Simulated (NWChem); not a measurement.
# C$_{3}$H$_{5}$Br; SMILES C/C=C\Br

```xyz
9

C     -0.8760     2.1946     0.0000
C      0.5484     1.7319     0.0000
C      1.0183     0.4864     0.0000
Br    -0.0692    -1.0931     0.0000
H     -1.5769     1.3567     0.0000
H     -1.0786     2.8170    -0.8813
H     -1.0786     2.8170     0.8813
H      1.3123     2.5113     0.0000
H      2.0729     0.2416     0.0000
```
Atoms are numbered in this order, from 1.

Computed with NWChem. Pople sets run with spherical d functions. Coordinates come from a B3LYP/6-31G* (spherical d) optimisation. Level: PBE0/6-31G* with SMD (1 M gas to 1 M solution), gas-phase geometry.

Order these by “solvation free energy (kcal/mol)”, lowest first: n-hexane; water; dimethyl sulfoxide; dichloromethane.

dichloromethane (-5.0), n-hexane (-4.0), dimethyl sulfoxide (-3.1), water (-0.6)
